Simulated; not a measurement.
# GaN: a closer look at a trial structure, part 2 of 2

This session takes a relaxed cell of GaN and sets out to get its elastic tensor and get the carriers' masses.

DFT PBE, scalar-relativistic, plane waves, PAW.

## Step 3: Seeking the band edges over the whole zone

Input file input.yaml:

```yaml
crystal:
  lattice:
    - [5.5349385, 0.0, 0.0]
    - [0.0, 5.5349385, 0.0]
    - [0.0, 0.0, 3.2141443]
  atoms:
    - { symbol: Ga, position: [0.679402, 0.679402, 0.0] }
    - { symbol: Ga, position: [0.179402, 0.820598, 0.5] }
    - { symbol: Ga, position: [0.820598, 0.179402, 0.5] }
    - { symbol: Ga, position: [0.320598, 0.320598, 0.0] }
    - { symbol: "N", position: [0.817802, 0.817802, 0.5] }
    - { symbol: "N", position: [0.182198, 0.182198, 0.5] }
    - { symbol: "N", position: [0.682198, 0.317802, 0.0] }
    - { symbol: "N", position: [0.317802, 0.682198, 0.0] }
basis:
  ecutwfc: 420
kpoints:
  mp_grid: { grid: [6, 6, 8] }
  band_path: { path: [VBM, CBM], npoints: 2 }
hamiltonian:
  xc: pbe
scf:
  occupations: { method: gaussian, width: 0.02 }
output:
  forces: false
  stress: false
  eigenvalues: true
checkpoint:
  read: start.run
  write: ck
  compress: false
  write_wavefunctions: false
  write_every: 100000
```

Command:

```console
$ dft run input.yaml --threads 4 --pin off --max-ram 8192MiB --backend cpu --events-out ev --progress --plain --runs-dir out
```

Output:

```text
[... 43 lines left out ...]
SCF converged after 2 iterations
Free energy (F): -16671.300189 eV
Harris-Foulkes:  -16671.300189 eV  (|F-HF|=2.11e-8)
Internal energy: -16671.300189 eV  (E = F + TS)
E sigma→0 (E₀):  -16671.300189 eV
Fermi energy:    9.449025 eV
--- Per-component energies (eV) ---
  E_band       = -93.559141
  E_kinetic    = 983.818584
  E_local      = -8246.174791  (includes V_loc(G=0)·N_el)
  E_nonlocal   = 1897.583538
  E_hartree    = 3777.984701
  E_xc         = -513.190828
  E_vxc        = -533.827850  (∫ρ·V_xc dr)
  E_paw        = -8482.012913  (= ΣΔE_a)
  E_vpaw       = -1750.927962  (= ΣTr[D̂ρ^β])
  E_aug_tail   = 0.000039  (compensation charges beyond the density's cutoff)
  E_ewald      = -6089.308517
  E_smearing   = -0.000000  (= −TS)
  E_closure    = 0.000000  (closes the sum)
  Σ components = -16671.300189   (vs F -16671.300189, Δ=0.00e0)
--- Band table (eV; the first three rows and the last of 50) ---
  k-point 0: bands = ["-7.0769", "-6.3219", "-6.3219", "-6.1642", "-4.8839", "-4.8827", "-4.8326", "-4.8326", "-4.7679", "-4.7364", "-4.7364", "-4.7006", "-4.6499", "-4.6334", "-4.6198", "-4.5774", "-4.5415", "-4.5415", "-4.5397", "-4.5397", "-4.5182", "-3.2433", "-3.2433", "-3.2316", "1.6819", "3.5070", "3.8105", "3.8105", "6.0108", "6.0174", "7.5695", "7.5695", "8.4275", "8.4696", "8.5800", "8.5800", "10.3179", "13.1876", "13.1876", "13.5051", "15.6553", "16.7435", "17.6887", "17.7269"]
  k-point 1: bands = ["-6.9735", "-6.2930", "-6.2930", "-6.1665", "-4.8996", "-4.8329", "-4.8123", "-4.8123", "-4.7589", "-4.7360", "-4.7360", "-4.7071", "-4.6576", "-4.6269", "-4.5990", "-4.5831", "-4.5627", "-4.5627", "-4.5355", "-4.5225", "-4.5225", "-3.1643", "-3.1643", "-3.1424", "1.8228", "3.7023", "3.8773", "3.8773", "5.2943", "5.8740", "6.9509", "6.9509", "7.5013", "8.2989", "8.4604", "8.4604", "11.2074", "13.7760", "13.7760", "14.4482", "15.0279", "16.6810", "17.4496", "17.8502"]
  k-point 2: bands = ["-6.7193", "-6.2315", "-6.2315", "-6.1810", "-4.8892", "-4.7668", "-4.7668", "-4.7341", "-4.7317", "-4.7317", "-4.7274", "-4.7237", "-4.6561", "-4.6429", "-4.6000", "-4.5838", "-4.5838", "-4.5773", "-4.5011", "-4.5011", "-4.4747", "-3.0011", "-2.9434", "-2.9434", "2.2551", "3.8745", "3.8745", "4.0233", "4.2629", "5.2718", "6.0195", "6.0195", "6.1598", "7.8746", "8.0789", "8.0789", "12.5094", "14.1367", "14.8184", "14.8184", "15.7927", "16.5070", "17.0337", "17.4749"]
  k-point 49: bands = ["-6.2443", "-6.2443", "-6.1533", "-6.1533", "-4.7588", "-4.7588", "-4.7404", "-4.7404", "-4.7279", "-4.7279", "-4.6728", "-4.6728", "-4.6503", "-4.6503", "-4.6472", "-4.6472", "-4.5448", "-4.5448", "-4.4646", "-4.4646", "-3.4435", "-3.4435", "-2.7214", "-2.7214", "2.0528", "2.0528", "2.4755", "2.4755", "5.8182", "5.8182", "6.9168", "6.9168", "7.1270", "7.1270", "7.1979", "7.1979", "12.8702", "12.8702", "13.0626", "13.0626", "15.8103", "15.8103", "16.4917", "16.4917"]
```

Wall time 7.3 s (4 threads of Arm Neoverse V1, shared host); peak memory 0.49 GiB.

start.run is the saved state of the run that this one goes on from.

## Step 4: Eigenvalues a small step from each edge

input.yaml: that of step 3 with these lines changed.

```diff
@@ -18,3 +18,2 @@
   mp_grid: { grid: [6, 6, 8] }
-  band_path: { path: [VBM, CBM], npoints: 2 }
 hamiltonian:
@@ -27,2 +26,35 @@
   eigenvalues: true
+  eigenstates:
+    kpoints:
+      - [-0.0625, -0.0625, 0.0]
+      - [-0.044881744, -0.0625, 0.0]
+      - [-0.080118256, -0.0625, 0.0]
+      - [-0.0625, -0.044881744, 0.0]
+      - [-0.0625, -0.080118256, 0.0]
+      - [-0.0625, -0.0625, 0.010230939]
+      - [-0.0625, -0.0625, -0.010230939]
+      - [-0.050042011, -0.050042011, 0.0]
+      - [-0.074957989, -0.074957989, 0.0]
+      - [-0.050042011, -0.0625, 0.007234366]
+      - [-0.074957989, -0.0625, -0.007234366]
+      - [-0.0625, -0.050042011, 0.007234366]
+      - [-0.0625, -0.074957989, -0.007234366]
+      - [-0.052328095, -0.052328095, 0.005906835]
+      - [-0.072671905, -0.072671905, -0.005906835]
+      - [0.0, 0.0, 0.0]
+      - [0.017618256, 0.0, 0.0]
+      - [-0.017618256, 0.0, 0.0]
+      - [0.0, 0.017618256, 0.0]
+      - [0.0, -0.017618256, 0.0]
+      - [0.0, 0.0, 0.010230939]
+      - [0.0, 0.0, -0.010230939]
+      - [0.012457989, 0.012457989, 0.0]
+      - [-0.012457989, -0.012457989, 0.0]
+      - [0.012457989, 0.0, 0.007234366]
+      - [-0.012457989, 0.0, -0.007234366]
+      - [0.0, 0.012457989, 0.007234366]
+      - [0.0, -0.012457989, -0.007234366]
+      - [0.010171905, 0.010171905, 0.005906835]
+      - [-0.010171905, -0.010171905, -0.005906835]
+    e_range: [-3.228227, 3.228227]
 checkpoint:
```

Command:

```console
$ dft run input.yaml --threads 4 --pin off --max-ram 8192MiB --backend cpu --events-out ev --progress --plain --runs-dir out
```

Output:

```text
[... 29 lines left out ...]
SCF 1 converged in 2 iterations: F = -16671.300189 eV  dr2 = 1.93e-8
NSCF: frozen V_eff on 30 k-points
SCF converged after 2 iterations
Free energy (F): -16671.300189 eV
Harris-Foulkes:  -16671.300189 eV  (|F-HF|=2.11e-8)
Internal energy: -16671.300189 eV  (E = F + TS)
E sigma→0 (E₀):  -16671.300189 eV
Fermi energy:    9.449025 eV
--- Per-component energies (eV) ---
  E_band       = -93.559141
  E_kinetic    = 983.818584
  E_local      = -8246.174791  (includes V_loc(G=0)·N_el)
  E_nonlocal   = 1897.583538
  E_hartree    = 3777.984701
  E_xc         = -513.190828
  E_vxc        = -533.827850  (∫ρ·V_xc dr)
  E_paw        = -8482.012913  (= ΣΔE_a)
  E_vpaw       = -1750.927962  (= ΣTr[D̂ρ^β])
  E_aug_tail   = 0.000039  (compensation charges beyond the density's cutoff)
  E_ewald      = -6089.308517
  E_smearing   = -0.000000  (= −TS)
  E_closure    = 0.000000  (closes the sum)
  Σ components = -16671.300189   (vs F -16671.300189, Δ=0.00e0)
--- Band table (eV; the first three rows and the last of 50) ---
  k-point 0: bands = ["-7.0769", "-6.3219", "-6.3219", "-6.1642", "-4.8839", "-4.8827", "-4.8326", "-4.8326", "-4.7679", "-4.7364", "-4.7364", "-4.7006", "-4.6499", "-4.6334", "-4.6198", "-4.5774", "-4.5415", "-4.5415", "-4.5397", "-4.5397", "-4.5182", "-3.2433", "-3.2433", "-3.2316", "1.6819", "3.5070", "3.8105", "3.8105", "6.0108", "6.0174", "7.5695", "7.5695", "8.4275", "8.4696", "8.5800", "8.5800", "10.3179", "13.1876", "13.1876", "13.5051", "15.6553", "16.7435", "17.6887", "17.7269"]
  k-point 1: bands = ["-6.9735", "-6.2930", "-6.2930", "-6.1665", "-4.8996", "-4.8329", "-4.8123", "-4.8123", "-4.7589", "-4.7360", "-4.7360", "-4.7071", "-4.6576", "-4.6269", "-4.5990", "-4.5831", "-4.5627", "-4.5627", "-4.5355", "-4.5225", "-4.5225", "-3.1643", "-3.1643", "-3.1424", "1.8228", "3.7023", "3.8773", "3.8773", "5.2943", "5.8740", "6.9509", "6.9509", "7.5013", "8.2989", "8.4604", "8.4604", "11.2074", "13.7760", "13.7760", "14.4482", "15.0279", "16.6810", "17.4496", "17.8502"]
  k-point 2: bands = ["-6.7193", "-6.2315", "-6.2315", "-6.1810", "-4.8892", "-4.7668", "-4.7668", "-4.7341", "-4.7317", "-4.7317", "-4.7274", "-4.7237", "-4.6561", "-4.6429", "-4.6000", "-4.5838", "-4.5838", "-4.5773", "-4.5011", "-4.5011", "-4.4747", "-3.0011", "-2.9434", "-2.9434", "2.2551", "3.8745", "3.8745", "4.0233", "4.2629", "5.2718", "6.0195", "6.0195", "6.1598", "7.8746", "8.0789", "8.0789", "12.5094", "14.1367", "14.8184", "14.8184", "15.7927", "16.5070", "17.0337", "17.4749"]
  k-point 49: bands = ["-6.2443", "-6.2443", "-6.1533", "-6.1533", "-4.7588", "-4.7588", "-4.7404", "-4.7404", "-4.7279", "-4.7279", "-4.6728", "-4.6728", "-4.6503", "-4.6503", "-4.6472", "-4.6472", "-4.5448", "-4.5448", "-4.4646", "-4.4646", "-3.4435", "-3.4435", "-2.7214", "-2.7214", "2.0528", "2.0528", "2.4755", "2.4755", "5.8182", "5.8182", "6.9168", "6.9168", "7.1270", "7.1270", "7.1979", "7.1979", "12.8702", "12.8702", "13.0626", "13.0626", "15.8103", "15.8103", "16.4917", "16.4917"]
```

It took 3.7 s on 4 threads of Arm Neoverse V1, shared host; peak memory 0.49 GiB.

The search puts the valence top at k = (-0.062, -0.062, 0.000) and the conduction bottom at (0.000, 0.000, 0.000), 1.73 eV apart.

Effective masses from the curvature, by central differences over 0.02 1/Å, in electron masses along Cartesian directions (n/a: flat, of the wrong sign, or not an extremum):

```
 carrier  band     x     y     z  [110]  [101]  [011]  [111]
    hole    36  0.65  0.65  2.01   1.55   0.98   0.98   1.68
electron    37  0.16  0.16  0.16   0.16   0.16   0.16   0.16
```

## Step 5: What came out

This closing draws on all 2 parts.

```
                                     quantity                                           value
                  C11, C12, C44 (relaxed-ion)                                250, 107, 83 GPa
                  C33, C13, C66 (relaxed-ion)                                346, 102, 94 GPa
                 B, G, E (Hill) (relaxed-ion)                                162, 87, 221 GPa
                  Poisson ratio (relaxed-ion)                                            0.27
                            Debye temperature                                           563 K
                            gap over the zone                               1.73 eV, indirect
valence top, conduction bottom (fractional k)  (-0.062, -0.062, 0.000), (0.000, 0.000, 0.000)
                                  hole masses    0.65 to 2.01 m0 along the directions sampled
                              electron masses    0.16 to 0.16 m0 along the directions sampled
```

The tensor is positive definite (least eigenvalue 83 GPa), so the crystal resists every homogeneous strain. B/G = 1.86 lies over 1.75, which by Pugh's rule of thumb suggests ductile behaviour (a rule drawn from metals; insulators like this are brittle in practice); Young's modulus ranges from about 192 to 288 GPa with direction. The curvatures give 0.16 m0 for electrons and 0.65 to 2.01 m0 for holes. These cover the sampled directions only.
